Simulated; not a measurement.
Consider vertical energies of changing the electron count of CH3AlBNO, SMILES N=[C]1B[O][AlH]1 (Python API).

`ch3albno.py`
```python
"""Removing and adding an electron on CH3AlBNO at fixed geometry."""

import dft as az

SETTINGS = {
    "basis_set": "def2-SVPD",
    "xc": "r2scan0",
}


def single_point(molecule, charge=0, unpaired=0):
    calc = (
        molecule.calculation()
        .basis(gaussian=SETTINGS["basis_set"])
        .functional(SETTINGS["xc"])
    )
    if charge:
        calc = calc.charge(charge)
    if unpaired:
        calc = calc.spin("collinear", total=unpaired)
    return calc.run().report["free_energy_ev"]


def main() -> None:
    geometry_ang = [
        ("N", (-0.5814, 1.6509, 0.0159)),
        ("C", (-0.1358, 0.5238, -0.1594)),
        ("B", (1.2742, -0.0357, -0.624)),
        ("O", (0.9232, -1.4346, -0.6191)),
        ("Al", (-0.722, -1.2682, 0.177)),
        ("H", (-1.589, 1.8242, 0.3611)),
        ("H", (2.3971, 0.4747, -0.6709)),
        ("H", (-1.4741, -1.7922, 1.4635)),
    ]
    system = az.Crystal.molecule()
    for symbol, xyz in geometry_ang:
        system = system.atom(symbol, xyz)

    # delta-SCF style differences, no relaxation
    parent = single_point(system, 0, 0)
    cation = single_point(system, 1, 1)
    print(f"E(N)   = {parent:.5f} eV")
    print(f"E(N-1) = {cation:.5f} eV  (1 unpaired)")
    print(f"vertical ionisation energy {cation - parent:.3f} eV")
    anion = single_point(system, -1, 1)
    print(f"E(N+1) = {anion:.5f} eV  (1 unpaired)")
    print(f"vertical electron affinity {parent - anion:.3f} eV" + ("" if anion < parent else " (unbound in this basis)"))
    print(f"fundamental gap IP - EA = {cation + anion - 2 * parent:.3f} eV")


if __name__ == "__main__":
    main()
```

What does it cost to change the electron count at this fixed geometry?

At this unrelaxed geometry removing an electron costs 7.85 eV and adding one releases 0.95 eV.

The output:

```console
$ python ch3albno.py
E(N)   = -11885.16965 eV
E(N-1) = -11877.31676 eV  (1 unpaired)
vertical ionisation energy 7.853 eV
E(N+1) = -11886.11527 eV  (1 unpaired)
vertical electron affinity 0.946 eV
fundamental gap IP - EA = 6.907 eV
```

Notes:
- Total energies depend on the basis set; only differences at equal settings carry meaning.
- The geometry is a force-field or estimated start, not a minimum of this method, and the basis set is short of its limit. All parts are taken at fixed geometry, without zero-point energy. At an unrelaxed start these energies can be a whole eV from those at the minimum, and a small affinity can change sign.
- Hardware and time: 40 s on 1 thread of Arm Neoverse V2 (shared host), peak memory 0.45 GiB.
